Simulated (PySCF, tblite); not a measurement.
# GePH3: diradical character, part 3 of 4

tblite 0.8.0 and PySCF 2.14.0. Atoms count from 0. Earlier steps stand in the parts before.

## 12. Diradical character: B3LPY/def2-TZVP, geometry of multiplicity 3

The job: settings as JSON, then the geometry in Å.

```
{"job": {"kind": "bs", "xc": "B3LPY", "basis": "def2-TZVP", "rks": true, "grid": 1}, "charge": 0, "high_spin_multiplicity": 3}
P      2.172322    -0.087506    -0.036343
Ge    -0.141214     0.007229    -0.004977
H     -0.616256     1.461951    -0.193371
H     -0.674998    -0.519334     1.342263
H     -0.722611    -0.856736    -1.142043
```

Level: B3LPY/def2-TZVP high-spin, broken-symmetry and restricted single points, gas phase.

Log:

```text
KeyError: "LibXCFunctional: name 'B3LPY' not found."
```

Hardware: 1 thread of Arm Neoverse V1, shared host.

**What went wrong.** No functional is called B3LPY: the name is misspelt. Cure: type the name correctly.

## 13. Diradical character: CASSCF and SC-NEVPT2/def2-TZVP (2,2), geometry of multiplicity 1

The job: settings as JSON, then the geometry in Å.

```
{"job": {"kind": "cas", "basis": "def2-TZVP", "active": "magnetic"}, "charge": 0, "high_spin_multiplicity": 3}
P      2.170224    -0.088664    -0.037267
Ge    -0.139847     0.007275    -0.004877
H     -0.615494     1.462690    -0.193148
H     -0.674577    -0.519120     1.342540
H     -0.723062    -0.856578    -1.141719
```

With the program's defaults for keys left out, this is: CASSCF and SC-NEVPT2/def2-TZVP spin states, gas phase.

Log:

```text
start orbitals: natural orbitals of the high-spin HF determinant (converged)
active space: 2 electrons in 2 orbitals, 24 closed; orbitals optimised for multiplicities 3 1
macro   0  E = -2417.8017713121  dE =  0.000e+00  |g| = 8.368e-02
macro   1  E = -2417.8030525436  dE = -1.281e-03  |g| = 1.993e-02
macro   2  E = -2417.8031368868  dE = -8.434e-05  |g| = 4.561e-03
macro   3  E = -2417.8031398526  dE = -2.966e-06  |g| = 2.216e-03
macro   4  E = -2417.8031403920  dE = -5.395e-07  |g| = 1.375e-03
macro   5  E = -2417.8031404665  dE = -7.447e-08  |g| = 4.876e-04
macro   6  E = -2417.8031405070  dE = -4.046e-08  |g| = 3.953e-04
macro   7  E = -2417.8031405316  dE = -2.459e-08  |g| = 1.003e-04
CASSCF converged, mean energy = -2417.8031405316
2S+1 = 3  root 0  E(CAS) = -2417.82385716  E(NEVPT2) = -2418.18429470  occupations 1.000 1.000
2S+1 = 1  root 0  E(CAS) = -2417.78242390  E(NEVPT2) = -2418.14976192  occupations 1.000 1.000
2S+1 = 1  root 1  E(CAS) = -2417.77653154  E(NEVPT2) = -2418.14766593  occupations 1.001 0.999
2S+1 = 1  root 2  E(CAS) = -2417.73509827  E(NEVPT2) = -2418.10410559  occupations 1.001 0.999
D(spin-spin) = 0.3174 cm-1, E/D = 0.000
D(spin-orbit) = 2.8647 cm-1, D(total) = 3.1821 cm-1, E/D = 0.000
```

Wall time 3.7 s (1 thread of Arm Neoverse V1, shared host); peak memory 0.39 GiB.

In short:

```
                   quantity          value
                 J (CASSCF)      4547 cm⁻¹
                 J (NEVPT2)      3790 cm⁻¹
low less high spin (NEVPT2)  21.7 kcal/mol
         diradical index y0           1.00
               zero-field D     3.182 cm⁻¹
```

## 14. Diradical character: CASSCF and SC-NEVPT2/def2-TZVP (4,4), geometry of multiplicity 1

The job: settings as JSON, then the geometry in Å.

```
{"job": {"kind": "cas", "basis": "def2-TZVP", "active": "natural", "max": 6, "thr": 0.006, "orbitals": "low"}, "charge": 0, "high_spin_multiplicity": 3}
P      2.170224    -0.088664    -0.037267
Ge    -0.139847     0.007275    -0.004877
H     -0.615494     1.462690    -0.193148
H     -0.674577    -0.519120     1.342540
H     -0.723062    -0.856578    -1.141719
```

Level: CASSCF and SC-NEVPT2/def2-TZVP spin states, gas phase.

Log:

```text
start orbitals: natural orbitals of the high-spin HF determinant (converged)
active space: 4 electrons in 4 orbitals, 23 closed; orbitals optimised for multiplicities 1
macro   0  E = -2417.7809866520  dE =  0.000e+00  |g| = 1.558e-01
macro   1  E = -2417.7855434641  dE = -4.557e-03  |g| = 2.935e-02
macro   2  E = -2417.7863293309  dE = -7.859e-04  |g| = 1.582e-02
macro   3  E = -2417.7881870847  dE = -1.858e-03  |g| = 8.289e-02
macro   4  E = -2417.7891869630  dE = -9.999e-04  |g| = 9.757e-02
macro   5  E = -2417.7916109622  dE = -2.424e-03  |g| = 2.414e-02
macro   6  E = -2417.7923675907  dE = -7.566e-04  |g| = 2.027e-02
macro   7  E = -2417.7926273471  dE = -2.598e-04  |g| = 1.682e-02
macro   8  E = -2417.7928545650  dE = -2.272e-04  |g| = 9.141e-03
macro   9  E = -2417.7929557365  dE = -1.012e-04  |g| = 9.908e-03
macro  10  E = -2417.7930523210  dE = -9.658e-05  |g| = 1.007e-02
macro  11  E = -2417.7930903502  dE = -3.803e-05  |g| = 7.691e-03
macro  12  E = -2417.7931077201  dE = -1.737e-05  |g| = 3.178e-03
macro  13  E = -2417.7931123954  dE = -4.675e-06  |g| = 1.534e-03
macro  14  E = -2417.7931140165  dE = -1.621e-06  |g| = 8.077e-04
macro  15  E = -2417.7931146720  dE = -6.555e-07  |g| = 6.427e-04
macro  16  E = -2417.7931148972  dE = -2.252e-07  |g| = 4.013e-04
macro  17  E = -2417.7931149536  dE = -5.642e-08  |g| = 1.613e-04
CASSCF converged, mean energy = -2417.7931149536
2S+1 = 3  root 0  E(CAS) = -2417.83130313  E(NEVPT2) = -2418.18440150  occupations 1.976 1.000 1.000 0.024
2S+1 = 3  root 1  E(CAS) = -2417.71275604  E(NEVPT2) = -2418.08531584  occupations 1.997 1.000 1.000 0.003
2S+1 = 1  root 0  E(CAS) = -2417.79311495  E(NEVPT2) = -2418.15258435  occupations 1.976 1.000 1.000 0.024
2S+1 = 1  root 1  E(CAS) = -2417.78200299  E(NEVPT2) = -2418.14864205  occupations 1.976 1.001 0.999 0.024
2S+1 = 1  root 2  E(CAS) = -2417.74978248  E(NEVPT2) = -2418.11131660  occupations 1.940 1.020 1.018 0.023
D(spin-spin) = 0.3093 cm-1, E/D = 0.000
D(spin-orbit) = 3.1744 cm-1, D(total) = 3.4838 cm-1, E/D = 0.048
```

Wall time 3.1 s (1 thread of Arm Neoverse V1, shared host); peak memory 0.39 GiB.

J and the spin gap of this run are not to be taken as properties: the orbitals were optimised for multiplicity 1 alone, so the other state lies too high.

## 15. Diradical character: HF/def2-TZVP, geometry of multiplicity 1

The job: settings as JSON, then the geometry in Å.

```
{"job": {"kind": "bs", "xc": "HF", "basis": "def2-TZVP", "rks": true, "grid": 1}, "charge": 0, "high_spin_multiplicity": 3}
P      2.170224    -0.088664    -0.037267
Ge    -0.139847     0.007275    -0.004877
H     -0.615494     1.462690    -0.193148
H     -0.674577    -0.519120     1.342540
H     -0.723062    -0.856578    -1.141719
```

With the program's defaults for keys left out, this is: HF/def2-TZVP high-spin, broken-symmetry and restricted single points, gas phase.

Log:

```text
high-spin state, multiplicity 3
final grid: 41080 points
cycle   1  E = -2417.7818072363  dE = -9.139e-01  |g| = 2.659e-01  |ddm| = 1.229e+00
cycle   2  E = -2417.8217036804  dE = -3.990e-02  |g| = 1.753e-01  |ddm| = 2.834e-01
cycle   3  E = -2417.8289891957  dE = -7.286e-03  |g| = 3.818e-02  |ddm| = 8.972e-02
cycle   4  E = -2417.8312772747  dE = -2.288e-03  |g| = 1.147e-02  |ddm| = 7.515e-02
cycle   5  E = -2417.8314868080  dE = -2.095e-04  |g| = 4.425e-03  |ddm| = 2.255e-02
cycle   6  E = -2417.8315272326  dE = -4.042e-05  |g| = 1.590e-03  |ddm| = 1.164e-02
cycle   7  E = -2417.8315336302  dE = -6.398e-06  |g| = 6.660e-04  |ddm| = 4.566e-03
cycle   8  E = -2417.8315349423  dE = -1.312e-06  |g| = 3.079e-04  |ddm| = 2.100e-03
cycle   9  E = -2417.8315352668  dE = -3.246e-07  |g| = 1.174e-04  |ddm| = 1.244e-03
cycle  10  E = -2417.8315353165  dE = -4.963e-08  |g| = 3.186e-05  |ddm| = 5.772e-04
cycle  11  E = -2417.8315353195  dE = -3.035e-09  |g| = 1.212e-05  |ddm| = 1.480e-04
converged SCF energy = -2417.8315353195

broken-symmetry state, M_S = 0, start: spins of the second site flipped
final grid: 21248 points
cycle   1  E = -2417.8137840482  dE = -1.201e-02  |g| = 4.229e-02  |ddm| = 9.885e-02
cycle   2  E = -2417.8156960521  dE = -1.912e-03  |g| = 1.784e-02  |ddm| = 3.765e-02
cycle   3  E = -2417.8161335778  dE = -4.375e-04  |g| = 2.666e-03  |ddm| = 2.776e-02
cycle   4  E = -2417.8161429882  dE = -9.410e-06  |g| = 1.403e-03  |ddm| = 3.687e-03
cycle   5  E = -2417.8161460386  dE = -3.050e-06  |g| = 6.144e-04  |ddm| = 2.478e-03
cycle   6  E = -2417.8161466998  dE = -6.612e-07  |g| = 2.372e-04  |ddm| = 1.212e-03
cycle   7  E = -2417.8161468499  dE = -1.501e-07  |g| = 8.389e-05  |ddm| = 7.416e-04
cycle   8  E = -2417.8161468725  dE = -2.256e-08  |g| = 3.755e-05  |ddm| = 3.160e-04
cycle   9  E = -2417.8161468779  dE = -5.406e-09  |g| = 1.486e-05  |ddm| = 1.581e-04
converged SCF energy = -2417.8161468779

<S^2> high spin = 2.0238, broken symmetry = 1.0360
E(HS) - E(BS) = -3377.37 cm-1
J_noodleman = 3377.37 cm-1
J_unprojected = 1688.69 cm-1
J_yamaguchi = 3418.87 cm-1

restricted closed-shell singlet
final grid: 21248 points
cycle   1  E = -2417.7603849103  dE = -4.352e-03  |g| = 2.177e-02  |ddm| = 1.405e-01
cycle   2  E = -2417.7606835797  dE = -2.987e-04  |g| = 7.077e-03  |ddm| = 4.045e-02
cycle   3  E = -2417.7607284246  dE = -4.484e-05  |g| = 2.832e-03  |ddm| = 1.617e-02
cycle   4  E = -2417.7607331105  dE = -4.686e-06  |g| = 1.101e-03  |ddm| = 5.084e-03
cycle   5  E = -2417.7607337917  dE = -6.812e-07  |g| = 3.857e-04  |ddm| = 1.913e-03
cycle   6  E = -2417.7607338920  dE = -1.003e-07  |g| = 1.017e-04  |ddm| = 7.818e-04
cycle   7  E = -2417.7607339060  dE = -1.404e-08  |g| = 1.954e-05  |ddm| = 3.582e-04
cycle   8  E = -2417.7607339065  dE = -4.848e-10  |g| = 4.271e-06  |ddm| = 6.254e-05
converged SCF energy = -2417.7607339065
```

Wall time 1.7 s (1 thread of Arm Neoverse V1, shared host); peak memory 0.39 GiB.

In short:

```
                                                                           quantity          value
                                                                      J (Yamaguchi)      3419 cm⁻¹
                                                      low less high spin, projected  19.8 kcal/mol
closed shell less high spin (no spin gap: the broken-symmetry state lies far lower)  44.4 kcal/mol
```

## 16. Diradical character: BHandHLYP/def2-TZVP, geometry of multiplicity 1

The job: settings as JSON, then the geometry in Å.

```
{"job": {"kind": "bs", "xc": "BHandHLYP", "basis": "def2-TZVP", "rks": true, "grid": 1}, "charge": 0, "high_spin_multiplicity": 3}
P      2.170224    -0.088664    -0.037267
Ge    -0.139847     0.007275    -0.004877
H     -0.615494     1.462690    -0.193148
H     -0.674577    -0.519120     1.342540
H     -0.723062    -0.856578    -1.141719
```

Level: BHandHLYP/def2-TZVP high-spin, broken-symmetry and restricted single points, gas phase.

Log:

```text
high-spin state, multiplicity 3
final grid: 21248 points
cycle   1  E = -2420.0803799965  dE = -1.097e-02  |g| = 7.331e-02  |ddm| = 1.637e-01
cycle   2  E = -2420.0808606345  dE = -4.806e-04  |g| = 5.899e-02  |ddm| = 5.967e-02
cycle   3  E = -2420.0812992105  dE = -4.386e-04  |g| = 6.338e-03  |ddm| = 2.185e-02
cycle   4  E = -2420.0813183719  dE = -1.916e-05  |g| = 2.063e-03  |ddm| = 7.772e-03
cycle   5  E = -2420.0813222780  dE = -3.906e-06  |g| = 4.881e-04  |ddm| = 2.753e-03
cycle   6  E = -2420.0813228021  dE = -5.241e-07  |g| = 1.657e-04  |ddm| = 1.295e-03
cycle   7  E = -2420.0813228687  dE = -6.654e-08  |g| = 6.523e-05  |ddm| = 4.970e-04
cycle   8  E = -2420.0813228786  dE = -9.945e-09  |g| = 2.367e-05  |ddm| = 2.091e-04
converged SCF energy = -2420.0813228786

broken-symmetry state, M_S = 0, start: spins of the second site flipped
final grid: 21248 points
cycle   1  E = -2420.0709093220  dE = -5.728e-03  |g| = 2.005e-02  |ddm| = 7.869e-02
cycle   2  E = -2420.0713639897  dE = -4.547e-04  |g| = 6.597e-03  |ddm| = 2.288e-02
cycle   3  E = -2420.0714103859  dE = -4.640e-05  |g| = 3.470e-03  |ddm| = 1.147e-02
cycle   4  E = -2420.0714165233  dE = -6.137e-06  |g| = 8.316e-04  |ddm| = 3.650e-03
cycle   5  E = -2420.0714168399  dE = -3.166e-07  |g| = 3.225e-04  |ddm| = 6.984e-04
cycle   6  E = -2420.0714169918  dE = -1.519e-07  |g| = 8.120e-05  |ddm| = 7.027e-04
cycle   7  E = -2420.0714170111  dE = -1.930e-08  |g| = 3.092e-05  |ddm| = 2.731e-04
cycle   8  E = -2420.0714170142  dE = -3.084e-09  |g| = 1.214e-05  |ddm| = 1.124e-04
converged SCF energy = -2420.0714170142

<S^2> high spin = 2.0090, broken symmetry = 1.0153
E(HS) - E(BS) = -2174.09 cm-1
J_noodleman = 2174.09 cm-1
J_unprojected = 1087.04 cm-1
J_yamaguchi = 2187.80 cm-1

restricted closed-shell singlet
final grid: 21248 points
cycle   1  E = -2420.0303531579  dE = -3.389e-03  |g| = 1.668e-02  |ddm| = 1.502e-01
cycle   2  E = -2420.0304744582  dE = -1.213e-04  |g| = 1.041e-02  |ddm| = 4.195e-02
cycle   3  E = -2420.0305064009  dE = -3.194e-05  |g| = 2.457e-03  |ddm| = 1.391e-02
cycle   4  E = -2420.0305087035  dE = -2.303e-06  |g| = 1.468e-03  |ddm| = 3.791e-03
cycle   5  E = -2420.0305090487  dE = -3.453e-07  |g| = 1.404e-04  |ddm| = 1.315e-03
cycle   6  E = -2420.0305090632  dE = -1.450e-08  |g| = 2.972e-05  |ddm| = 3.557e-04
cycle   7  E = -2420.0305090640  dE = -8.204e-10  |g| = 1.197e-05  |ddm| = 8.882e-05
converged SCF energy = -2420.0305090640
```

Wall time 4.5 s (1 thread of Arm Neoverse V1, shared host); peak memory 0.39 GiB.

From this job:

```
                                                                           quantity          value
                                                                      J (Yamaguchi)      2188 cm⁻¹
                                                      low less high spin, projected  12.6 kcal/mol
closed shell less high spin (no spin gap: the broken-symmetry state lies far lower)  31.9 kcal/mol
```

## 17. Diradical character: TPSSh/def2-TZVP, geometry of multiplicity 1

The job: settings as JSON, then the geometry in Å.

```
{"job": {"kind": "bs", "xc": "TPSSh", "basis": "def2-TZVP", "rks": true, "grid": 2}, "charge": 0, "high_spin_multiplicity": 3}
P      2.170224    -0.088664    -0.037267
Ge    -0.139847     0.007275    -0.004877
H     -0.615494     1.462690    -0.193148
H     -0.674577    -0.519120     1.342540
H     -0.723062    -0.856578    -1.141719
```

With the program's defaults for keys left out, this is: TPSSh/def2-TZVP high-spin, broken-symmetry and restricted single points, gas phase.

Log:

```text
high-spin state, multiplicity 3
final grid: 41080 points
cycle   1  E = -2420.0862297125  dE = -1.991e-02  |g| = 1.817e-01  |ddm| = 2.554e-01
cycle   2  E = -2420.0851519079  dE =  1.078e-03  |g| = 2.044e-01  |ddm| = 1.358e-01
cycle   3  E = -2420.0903137192  dE = -5.162e-03  |g| = 1.336e-02  |ddm| = 7.088e-02
cycle   4  E = -2420.0903905860  dE = -7.687e-05  |g| = 2.826e-03  |ddm| = 1.578e-02
cycle   5  E = -2420.0903970320  dE = -6.446e-06  |g| = 7.087e-04  |ddm| = 4.027e-03
cycle   6  E = -2420.0903975256  dE = -4.936e-07  |g| = 2.462e-04  |ddm| = 1.444e-03
cycle   7  E = -2420.0903975750  dE = -4.944e-08  |g| = 9.000e-05  |ddm| = 4.149e-04
cycle   8  E = -2420.0903975845  dE = -9.441e-09  |g| = 2.411e-05  |ddm| = 1.970e-04
converged SCF energy = -2420.0903975845

broken-symmetry state, M_S = 0, start: spins of the second site flipped
final grid: 41080 points
cycle   1  E = -2420.0786830919  dE = -5.734e-03  |g| = 1.509e-02  |ddm| = 8.756e-02
cycle   2  E = -2420.0789243069  dE = -2.412e-04  |g| = 5.913e-03  |ddm| = 2.112e-02
cycle   3  E = -2420.0789330927  dE = -8.786e-06  |g| = 5.756e-03  |ddm| = 1.383e-02
cycle   4  E = -2420.0789542254  dE = -2.113e-05  |g| = 1.582e-03  |ddm| = 7.047e-03
cycle   5  E = -2420.0789546783  dE = -4.530e-07  |g| = 1.914e-04  |ddm| = 7.468e-04
cycle   6  E = -2420.0789547119  dE = -3.360e-08  |g| = 7.496e-05  |ddm| = 3.537e-04
cycle   7  E = -2420.0789547186  dE = -6.694e-09  |g| = 1.808e-05  |ddm| = 1.369e-04
converged SCF energy = -2420.0789547186

<S^2> high spin = 2.0093, broken symmetry = 1.0147
E(HS) - E(BS) = -2511.42 cm-1
J_noodleman = 2511.42 cm-1
J_unprojected = 1255.71 cm-1
J_yamaguchi = 2525.08 cm-1

restricted closed-shell singlet
final grid: 41080 points
cycle   1  E = -2420.0366879049  dE = -4.372e-03  |g| = 2.138e-02  |ddm| = 1.912e-01
cycle   2  E = -2420.0366765974  dE =  1.131e-05  |g| = 2.219e-02  |ddm| = 5.655e-02
cycle   3  E = -2420.0368432319  dE = -1.666e-04  |g| = 5.346e-03  |ddm| = 3.251e-02
cycle   4  E = -2420.0368499188  dE = -6.687e-06  |g| = 1.884e-03  |ddm| = 4.743e-03
cycle   5  E = -2420.0368501636  dE = -2.448e-07  |g| = 2.955e-04  |ddm| = 1.017e-03
cycle   6  E = -2420.0368502000  dE = -3.636e-08  |g| = 5.471e-05  |ddm| = 4.560e-04
cycle   7  E = -2420.0368502027  dE = -2.765e-09  |g| = 2.982e-05  |ddm| = 2.542e-04
converged SCF energy = -2420.0368502027
```

Wall time 11 s (1 thread of Arm Neoverse V1, shared host); peak memory 0.4 GiB.

From this job:

```
                                                                           quantity          value
                                                                      J (Yamaguchi)      2525 cm⁻¹
                                                      low less high spin, projected  14.5 kcal/mol
closed shell less high spin (no spin gap: the broken-symmetry state lies far lower)  33.6 kcal/mol
```

(Part 3 of 4 ends here.)
